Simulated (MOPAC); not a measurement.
# PM3 (COSMO acetone, electric field (0.5, 0.5, 0.05) V/angstrom) run of GeNH3F2 (SMILES [NH2][GeH]([F])[F])

What is the energy change on altering one bond length of GeNH3F2 at PM3 (COSMO acetone, electric field (0.5, 0.5, 0.05) V/angstrom)? 

Program for the calculation: MOPAC 23.2.5.

3 further runs of the same task are left out: 1 that didn't finish, 2 set aside as unsound or not needed.

### Step 1. Starting point

GeNH3F2 has 7 atoms, charge 0, and is taken as a singlet. As SMILES, `[NH2][GeH]([F])[F]`. Geometry: a GFN2-xTB relaxation, a rough one for these elements and not checked as a minimum. This is one conformer, not always the lowest.

Bond lengths: N1–Ge2 1.785 Å, Ge2–F3 1.719 Å, Ge2–F4 1.743 Å, N1–H5 1.012 Å, N1–H6 1.009 Å, Ge2–H7 1.482 Å. Angles: N1–Ge2–F3 105.4°, N1–Ge2–F4 112.5°, F3–Ge2–F4 102.8°, N1–Ge2–H7 119.7°, F3–Ge2–H7 108.8°, F4–Ge2–H7 106.3°, Ge2–N1–H5 116.1°, Ge2–N1–H6 118.8°, H5–N1–H6 109.9°.

### Step 2. The charge distribution at PM3 (COSMO acetone, electric field (0.5, 0.5, 0.05) V/angstrom)

job.mop

```
PM3 MULLIK 1SCF FIELD=(0.5,0.5,0.05) SUPER BONDS EPS=20.5 SCFCRT=1D-9 AUX(PRECISION=9) THREADS=1
PM3 properties

N     0.000000  0    0.000000  0    0.000000  0   0   0   0
Ge    1.785246  1    0.000000  0    0.000000  0   1   0   0
F     1.719392  1  105.368660  1    0.000000  0   2   1   0
F     1.743326  1  102.817920  1 -118.053160  1   2   3   1
H     1.011659  1  116.079790  1  -27.014940  1   1   2   3
H     1.008619  1  109.942150  1  138.368270  1   1   5   2
H     1.481782  1  108.806610  1 -112.465280  1   2   3   4
```

The run is started by

```console
$ mopac job.mop
```

job.out:

```text
MOPAC v23.2.5
PM3 CALCULATION RESULTS

 *  PM3        - The PM3 Hamiltonian to be used
 *  FIELD      - AN EXTERNAL ELECTRIC FIELD IS TO BE USED
 *  EPS=20.5   - USE COSMO IMPLICIT SOLVATION MODEL
 *  1SCF       - DO 1 SCF AND THEN STOP
 *  THREADS=1  - MULTI-THREADING NOT USED
 *  SCFCRT     - DEFAULT SCF CRITERION REPLACED BY   0.100E-08
 *  AUX        - OUTPUT AUXILIARY INFORMATION
 *  BONDS      - FINAL BOND-ORDER MATRIX TO BE PRINTED
 *  SUPER      - PRINT SUPERDELOCALIZABILITIES
 *  MULLIK     - THE MULLIKEN ANALYSIS TO BE PERFORMED
PM3 MULLIK 1SCF FIELD=(0.5,0.5,0.05) SUPER BONDS EPS=20.5 SCFCRT=1D-9 AUX(PRECISION=9) THREADS=1
 PM3 properties

  ATOM    CHEMICAL      BOND LENGTH      BOND ANGLE     TWIST ANGLE
 NUMBER    SYMBOL       (ANGSTROMS)      (DEGREES)       (DEGREES)
   (I)                     NA:I           NB:NA:I       NC:NB:NA:I       NA    NB    NC
     1       N          0.00000000       0.0000000       0.0000000        0     0     0
     2      Ge          1.78524600  *    0.0000000       0.0000000        1     0     0
     3       F          1.71939200  *  105.3686600  *    0.0000000        2     1     0
     4       F          1.74332600  *  102.8179200  * -118.0531600  *     2     3     1
     5       H          1.01165900  *  116.0797900  *  -27.0149400  *     1     2     3
     6       H          1.00861900  *  109.9421500  *  138.3682700  *     1     5     2
     7       H          1.48178200  *  108.8066100  * -112.4652800  *     2     3     4

          CARTESIAN COORDINATES

    NO.       ATOM           X           Y           Z

     1         N          0.0000      0.0000      0.0000
     2        Ge          1.7852      0.0000      0.0000
     3         F          2.2409      1.6579      0.0000
     4         F          2.4536     -0.5848      1.5002
     5         H         -0.4447      0.8095      0.4127
     6         H         -0.4853     -0.8389      0.2793
     7         H          2.5186     -0.6970     -1.0826

           Empirical Formula: H3 N Ge F2  =     7 atoms

      MOLECULAR POINT GROUP   :   C1

      RHF CALCULATION, NO. OF DOUBLY OCCUPIED LEVELS = 13

          THE ELECTRIC FIELD IS   0.50000   0.50000   0.05000 VOLTS/ANGSTROM

  SCF CRITERION =    0.1000E-08

 -------------------------------------------------------------------------------
 PM3 MULLIK 1SCF FIELD=(0.5,0.5,0.05) SUPER BONDS EPS=20.5 SCFCRT=1D-9 AUX(PRECISION=9) THREADS=1
 PM3 properties

     1SCF WAS SPECIFIED, SO BFGS WAS NOT USED
     SCF FIELD WAS ACHIEVED

                              PM3 CALCULATION

          FINAL HEAT OF FORMATION =       -154.12126 KCAL/MOL =    -644.84336 KJ/MOL
          VAN DER WAALS AREA      =        102.85 SQUARE ANGSTROMS

          DIELECTRIC ENERGY       =         -0.29747 EV
          COSMO AREA              =        102.85 SQUARE ANGSTROMS
          COSMO VOLUME            =         89.54 CUBIC ANGSTROMS

          IONIZATION POTENTIAL    =          9.830773 EV
          HOMO LUMO ENERGIES (EV) =         -9.831 -0.785
          NO. OF FILLED LEVELS    =         13
          MOLECULAR WEIGHT        =        127.6172         POINT GROUP:  C1

          MOLECULAR DIMENSIONS (Angstroms)

            Atom       Atom       Distance
            H     6    F     3     3.70735
            H     5    H     7     3.41408
            F     4    N     1     2.31918

          SCF CALCULATIONS        =          2

          WALL-CLOCK TIME         =      0.016 SECONDS
          COMPUTATION TIME        =      0.015 SECONDS

  ATOM    CHEMICAL      BOND LENGTH      BOND ANGLE     TWIST ANGLE
 NUMBER    SYMBOL       (ANGSTROMS)      (DEGREES)       (DEGREES)
   (I)                     NA:I           NB:NA:I       NC:NB:NA:I       NA    NB    NC
     1       N          0.00000000       0.0000000       0.0000000        0     0     0
     2      Ge          1.78524600  *    0.0000000       0.0000000        1     0     0
     3       F          1.71939200  *  105.3686600  *    0.0000000        2     1     0
     4       F          1.74332600  *  102.8179200  * -118.0531600  *     2     3     1
     5       H          1.01165900  *  116.0797900  *  -27.0149400  *     1     2     3
     6       H          1.00861900  *  109.9421500  *  138.3682700  *     1     5     2
     7       H          1.48178200  *  108.8066100  * -112.4652800  *     2     3     4

                             CARTESIAN COORDINATES

   1    N        0.000000000     0.000000000     0.000000000
   2   Ge        1.785246000     0.000000000     0.000000000
   3    F        2.240934280     1.657907428     0.000000000
   4    F        2.453593839    -0.584806701     1.500165934
   5    H       -0.444747938     0.809509595     0.412731657
   6    H       -0.485278729    -0.838932945     0.279299759
   7    H        2.518613299    -0.696976246    -1.082623856

           Empirical Formula: H3 N Ge F2  =     7 atoms

      MOLECULAR POINT GROUP   :   C1

                  EIGENVALUES
 -28.02224 -22.61613 -21.63443 -18.65693 -18.05183 -17.42914 -17.10329 -16.57173
 -16.17513 -15.24967 -14.12319 -12.92301  -9.83077  -0.78500  -0.46640  -0.12525
   0.92775   4.35452   5.42697

           SUPERDELOCALIZABILITIES

 Mulliken electronegativity:        5.307885
 Parr & Pople absolute hardness:    4.522888
 Schuurmann MO shift alpha:        -5.307885

 Ehomo:                            -9.830773
 Elumo:                            -0.784998

  a   n        Dn(r)        De(r)   q(r) - Z(r)

  N   1    -0.367430    -0.669539    -5.133424
 Ge   2    -0.921816    -0.291391    -3.273780
  F   3    -0.134236    -0.579779    -7.359806
  F   4    -0.126967    -0.633804    -7.350279

 Total:    -1.550448    -2.174512

  a   n        piS(r)

  N   1    -0.189562
 Ge   2    -0.224456
  F   3    -0.059256
  F   4    -0.064622

 Total:    -0.537896

  a   n       homo-1         homo         lumo       lumo+1

  N   1    16.309933    86.984094     4.892090    11.504957
 Ge   2    30.401176     4.709406    66.300743    62.193637
  F   3     7.393381     0.193823    24.171518     1.584976
  F   4    12.118895     4.073306     2.281985    20.614510

              NET ATOMIC CHARGES AND DIPOLE CONTRIBUTIONS

  ATOM NO.   TYPE          CHARGE      No. of ELECS.   s-Pop       p-Pop
    1          N          -0.133424        5.1334     1.40488     3.72855
    2         Ge           0.726220        3.2738     0.85811     2.41567
    3          F          -0.359806        7.3598     1.67115     5.68865
    4          F          -0.350279        7.3503     1.68204     5.66824
    5          H           0.064880        0.9351     0.93512
    6          H           0.128281        0.8717     0.87172
    7          H          -0.075871        1.0759     1.07587
 DIPOLE           X         Y         Z       TOTAL
 POINT-CHG.    -3.129    -1.892    -1.829     4.088
 HYBRID         0.168     0.018     0.985     0.999
 SUM           -2.961    -1.874    -0.844     3.604

          ATOMIC ORBITAL ELECTRON POPULATIONS

     Atom    s        px        py        pz
    1  N   1.40488   0.98615   1.06544   1.67696
    2 Ge   0.85811   0.91103   0.67458   0.83006
    3  F   1.67115   1.95961   1.75477   1.97428
    4  F   1.68204   1.93801   1.93810   1.79213
    5  H   0.93512
    6  H   0.87172
    7  H   1.07587

          BONDING CONTRIBUTION OF EACH M.O.

  1.6318  1.5294  1.3605  0.4745  0.3663  0.1005  0.4405  0.1165  0.2279  1.7886
  1.6295  1.5827  0.5225 -1.7939 -1.9377 -2.1542 -2.0190 -1.9214 -1.9448

            (VALENCIES)   BOND ORDERS

     1  N     (3.137)     2 Ge 1.098     5  H 0.970     6  H 0.958     4  F 0.067     3  F 0.025     7  H 0.019

     2 Ge     (3.766)     1  N 1.098     7  H 0.944     3  F 0.856     4  F 0.837     6  H 0.016     5  H 0.015

     3  F     (0.939)     2 Ge 0.856     4  F 0.037     1  N 0.025     7  H 0.011

     4  F     (0.956)     2 Ge 0.837     1  N 0.067     3  F 0.037     7  H 0.013

     5  H     (0.996)     1  N 0.970     2 Ge 0.015

     6  H     (0.984)     1  N 0.958     2 Ge 0.016

     7  H     (0.994)     2 Ge 0.944     1  N 0.019     4  F 0.013     3  F 0.011

           MULLIKEN POPULATION ANALYSIS

        MULLIKEN POPULATIONS AND CHARGES

      NO.  ATOM   POPULATION      CHARGE
        1    N     5.282460     -0.282460
        2   Ge     3.166502      0.833498
        3    F     7.380722     -0.380722
        4    F     7.367912     -0.367912
        5    H     0.898637      0.101363
        6    H     0.820890      0.179110
        7    H     1.082877     -0.082877

 *                    *
 * JOB ENDED NORMALLY *
 *                    *

 TOTAL JOB TIME:             0.02 SECONDS

 == MOPAC DONE ==
```

Run time: 0.04 s. Hardware: 1 thread of Arm Neoverse N1, shared host.

Atomic charges (e):

```tsv
atom	program's own	Mulliken
N1	-0.133	-0.282
Ge2	+0.726	+0.834
F3	-0.360	-0.381
F4	-0.350	-0.368
H5	+0.065	+0.101
H6	+0.128	+0.179
H7	-0.076	-0.083
```

### Step 3. The distorted shape, same level

f2geh3n.mop

```
FIELD=(0.5,0.5,0.05) SUPER 1SCF EPS=20.5 SCFCRT=1D-9 MULLIK BONDS PM3 AUX(PRECISION=6) T=10M THREADS=1
F2GeH3N properties

N     0.000000  0    0.000000  0    0.000000  0   0   0   0
Ge    1.785246  1    0.000000  0    0.000000  0   1   0   0
F     1.547000  1  105.368650  1    0.000000  0   2   1   0
F     1.743326  1  102.817930  1 -118.053150  1   2   3   1
H     1.011659  1  116.079790  1  -27.014950  1   1   2   3
H     1.008619  1  109.942150  1  138.368270  1   1   5   2
H     1.481782  1  108.806610  1 -112.465290  1   2   3   4
```

The run is started by

```console
$ mopac f2geh3n.mop
```

f2geh3n.out:

```text
MOPAC v23.2.5
PM3 CALCULATION RESULTS

 *  PM3        - The PM3 Hamiltonian to be used
 *  FIELD      - AN EXTERNAL ELECTRIC FIELD IS TO BE USED
 *  EPS=20.5   - USE COSMO IMPLICIT SOLVATION MODEL
 *  1SCF       - DO 1 SCF AND THEN STOP
 *  THREADS=1  - MULTI-THREADING NOT USED
 *  SCFCRT     - DEFAULT SCF CRITERION REPLACED BY   0.100E-08
 *  AUX        - OUTPUT AUXILIARY INFORMATION
 *  BONDS      - FINAL BOND-ORDER MATRIX TO BE PRINTED
 *  SUPER      - PRINT SUPERDELOCALIZABILITIES
 *  MULLIK     - THE MULLIKEN ANALYSIS TO BE PERFORMED
FIELD=(0.5,0.5,0.05) SUPER 1SCF EPS=20.5 SCFCRT=1D-9 MULLIK BONDS PM3 AUX(PRECISION=6) T=10M THREADS=1
 F2GeH3N properties

  ATOM    CHEMICAL      BOND LENGTH      BOND ANGLE     TWIST ANGLE
 NUMBER    SYMBOL       (ANGSTROMS)      (DEGREES)       (DEGREES)
   (I)                     NA:I           NB:NA:I       NC:NB:NA:I       NA    NB    NC
     1       N          0.00000000       0.0000000       0.0000000        0     0     0
     2      Ge          1.78524600  *    0.0000000       0.0000000        1     0     0
     3       F          1.54700000  *  105.3686500  *    0.0000000        2     1     0
     4       F          1.74332600  *  102.8179300  * -118.0531500  *     2     3     1
     5       H          1.01165900  *  116.0797900  *  -27.0149500  *     1     2     3
     6       H          1.00861900  *  109.9421500  *  138.3682700  *     1     5     2
     7       H          1.48178200  *  108.8066100  * -112.4652900  *     2     3     4

          CARTESIAN COORDINATES

    NO.       ATOM           X           Y           Z

     1         N          0.0000      0.0000      0.0000
     2        Ge          1.7852      0.0000      0.0000
     3         F          2.1952      1.4917      0.0000
     4         F          2.4536     -0.5848      1.5002
     5         H         -0.4447      0.8095      0.4127
     6         H         -0.4853     -0.8389      0.2793
     7         H          2.5186     -0.6970     -1.0826

           Empirical Formula: H3 N Ge F2  =     7 atoms

      MOLECULAR POINT GROUP   :   C1

      RHF CALCULATION, NO. OF DOUBLY OCCUPIED LEVELS = 13

          THE ELECTRIC FIELD IS   0.50000   0.50000   0.05000 VOLTS/ANGSTROM

  SCF CRITERION =    0.1000E-08

 -------------------------------------------------------------------------------
 FIELD=(0.5,0.5,0.05) SUPER 1SCF EPS=20.5 SCFCRT=1D-9 MULLIK BONDS PM3 AUX(PRECISION=6) T=10M THREADS=1
 F2GeH3N properties

     1SCF WAS SPECIFIED, SO BFGS WAS NOT USED
     SCF FIELD WAS ACHIEVED

                              PM3 CALCULATION

          FINAL HEAT OF FORMATION =       -135.71392 KCAL/MOL =    -567.82703 KJ/MOL
          VAN DER WAALS AREA      =        101.05 SQUARE ANGSTROMS

          DIELECTRIC ENERGY       =         -0.24573 EV
          COSMO AREA              =        101.05 SQUARE ANGSTROMS
          COSMO VOLUME            =         87.46 CUBIC ANGSTROMS

          IONIZATION POTENTIAL    =          9.762715 EV
          HOMO LUMO ENERGIES (EV) =         -9.763 -0.390
          NO. OF FILLED LEVELS    =         13
          MOLECULAR WEIGHT        =        127.6172         POINT GROUP:  C1

          MOLECULAR DIMENSIONS (Angstroms)

            Atom       Atom       Distance
            H     7    H     5     3.64515
            H     6    F     3     3.30525
            F     4    N     1     2.31258

          SCF CALCULATIONS        =          2

          WALL-CLOCK TIME         =      0.016 SECONDS
          COMPUTATION TIME        =      0.015 SECONDS

  ATOM    CHEMICAL      BOND LENGTH      BOND ANGLE     TWIST ANGLE
 NUMBER    SYMBOL       (ANGSTROMS)      (DEGREES)       (DEGREES)
   (I)                     NA:I           NB:NA:I       NC:NB:NA:I       NA    NB    NC
     1       N          0.00000000       0.0000000       0.0000000        0     0     0
     2      Ge          1.78524600  *    0.0000000       0.0000000        1     0     0
     3       F          1.54700000  *  105.3686500  *    0.0000000        2     1     0
     4       F          1.74332600  *  102.8179300  * -118.0531500  *     2     3     1
     5       H          1.01165900  *  116.0797900  *  -27.0149500  *     1     2     3
     6       H          1.00861900  *  109.9421500  *  138.3682700  *     1     5     2
     7       H          1.48178200  *  108.8066100  * -112.4652900  *     2     3     4

                             CARTESIAN COORDINATES

   1    N        0.000000000     0.000000000     0.000000000
   2   Ge        1.785246000     0.000000000     0.000000000
   3    F        2.195245186     1.491680149     0.000000000
   4    F        2.453593579    -0.584806793     1.500166014
   5    H       -0.444747938     0.809509523     0.412731798
   6    H       -0.485278729    -0.838932994     0.279299613
   7    H        2.518613420    -0.696976118    -1.082623856

           Empirical Formula: H3 N Ge F2  =     7 atoms

      MOLECULAR POINT GROUP   :   C1

                  EIGENVALUES
 -28.04984 -23.92801 -21.75237 -19.24049 -18.69208 -17.92729 -17.00260 -16.50225
 -16.13639 -15.18489 -13.93720 -12.75567  -9.76271  -0.39017  -0.36042  -0.05971
   1.30600   4.41416   5.49262

           SUPERDELOCALIZABILITIES

 Mulliken electronegativity:        5.076440
 Parr & Pople absolute hardness:    4.686274
 Schuurmann MO shift alpha:        -5.076440

 Ehomo:                            -9.762715
 Elumo:                            -0.390166

  a   n        Dn(r)        De(r)   q(r) - Z(r)

  N   1    -0.372934    -0.654764    -5.152082
 Ge   2    -0.917244    -0.280749    -3.274176
  F   3    -0.135791    -0.540089    -7.301575
  F   4    -0.127391    -0.627838    -7.361764

 Total:    -1.553360    -2.103440

  a   n        piS(r)

  N   1    -0.189552
 Ge   2    -0.218809
  F   3    -0.057793
  F   4    -0.063376

 Total:    -0.529531

  a   n       homo-1         homo         lumo       lumo+1

  N   1    15.247920    86.922070    19.635115     4.176093
 Ge   2    29.499446     4.709107    58.826682    65.816457
  F   3     8.479633     0.269970     7.937764    13.285869
  F   4    11.512646     3.967396     8.652968    15.059790

              NET ATOMIC CHARGES AND DIPOLE CONTRIBUTIONS

  ATOM NO.   TYPE          CHARGE      No. of ELECS.   s-Pop       p-Pop
    1          N          -0.152082        5.1521     1.40989     3.74219
    2         Ge           0.725824        3.2742     0.83847     2.43571
    3          F          -0.301575        7.3016     1.57263     5.72894
    4          F          -0.361764        7.3618     1.68438     5.67739
    5          H           0.063457        0.9365     0.93654
    6          H           0.124435        0.8756     0.87557
    7          H          -0.098294        1.0983     1.09829
 DIPOLE           X         Y         Z       TOTAL
 POINT-CHG.    -2.834    -1.070    -1.803     3.525
 HYBRID         0.129    -0.035     0.930     0.939
 SUM           -2.705    -1.105    -0.873     3.050

          ATOMIC ORBITAL ELECTRON POPULATIONS

     Atom    s        px        py        pz
    1  N   1.40989   0.99979   1.06502   1.67738
    2 Ge   0.83847   0.90860   0.69676   0.83034
    3  F   1.57263   1.95401   1.81249   1.96245
    4  F   1.68438   1.93791   1.94394   1.79554
    5  H   0.93654
    6  H   0.87557
    7  H   1.09829

          BONDING CONTRIBUTION OF EACH M.O.

  1.6213  1.6617  1.3456  0.4424  0.3204  0.1409  0.4316  0.1512  0.2068  1.8089
  1.6326  1.5573  0.5230 -1.9668 -1.8721 -2.1365 -1.9971 -1.9225 -1.9487

            (VALENCIES)   BOND ORDERS

     1  N     (3.132)     2 Ge 1.084     5  H 0.970     6  H 0.961     4  F 0.066     3  F 0.032     7  H 0.019

     2 Ge     (3.782)     1  N 1.084     7  H 0.934     3  F 0.915     4  F 0.820     6  H 0.015     5  H 0.014

     3  F     (1.016)     2 Ge 0.915     4  F 0.043     1  N 0.032     7  H 0.016

     4  F     (0.943)     2 Ge 0.820     1  N 0.066     3  F 0.043     7  H 0.013

     5  H     (0.996)     1  N 0.970     2 Ge 0.014

     6  H     (0.985)     1  N 0.961     2 Ge 0.015

     7  H     (0.990)     2 Ge 0.934     1  N 0.019     3  F 0.016     4  F 0.013

           MULLIKEN POPULATION ANALYSIS

        MULLIKEN POPULATIONS AND CHARGES

      NO.  ATOM   POPULATION      CHARGE
        1    N     5.300853     -0.300853
        2   Ge     3.153113      0.846887
        3    F     7.329221     -0.329221
        4    F     7.378540     -0.378540
        5    H     0.900586      0.099414
        6    H     0.825254      0.174746
        7    H     1.112433     -0.112433

 *                    *
 * JOB ENDED NORMALLY *
 *                    *

 TOTAL JOB TIME:             0.02 SECONDS

 == MOPAC DONE ==
```

Wall time 0.04 s (1 thread of Arm Neoverse N1, shared host).

Atomic charges (e):

```tsv
atom	program's own	Mulliken
N1	-0.152	-0.301
Ge2	+0.726	+0.847
F3	-0.302	-0.329
F4	-0.362	-0.379
H5	+0.063	+0.099
H6	+0.124	+0.175
H7	-0.098	-0.112
```

### Step 4. Summary of results

At PM3 (COSMO acetone, electric field (0.5, 0.5, 0.05) V/angstrom):

```
                                                          quantity            value
                                        first shape: dipole moment           3.60 D
                                        first shape: HOMO–LUMO gap          9.05 eV
                                    first shape: heat of formation  -154.1 kcal/mol
                                    distorted shape: dipole moment           3.05 D
                                    distorted shape: HOMO–LUMO gap          9.37 eV
                                distorted shape: heat of formation  -135.7 kcal/mol
energy change with the Ge2–F3 bond shortened from 1.719 to 1.547 Å         0.798 eV
```

With the Ge2–F3 bond shortened from 1.719 to 1.547 Å the energy rises by 0.80 eV (18.4 kcal/mol). The first shape isn't relaxed at this level, so the change isn't measured from a minimum.
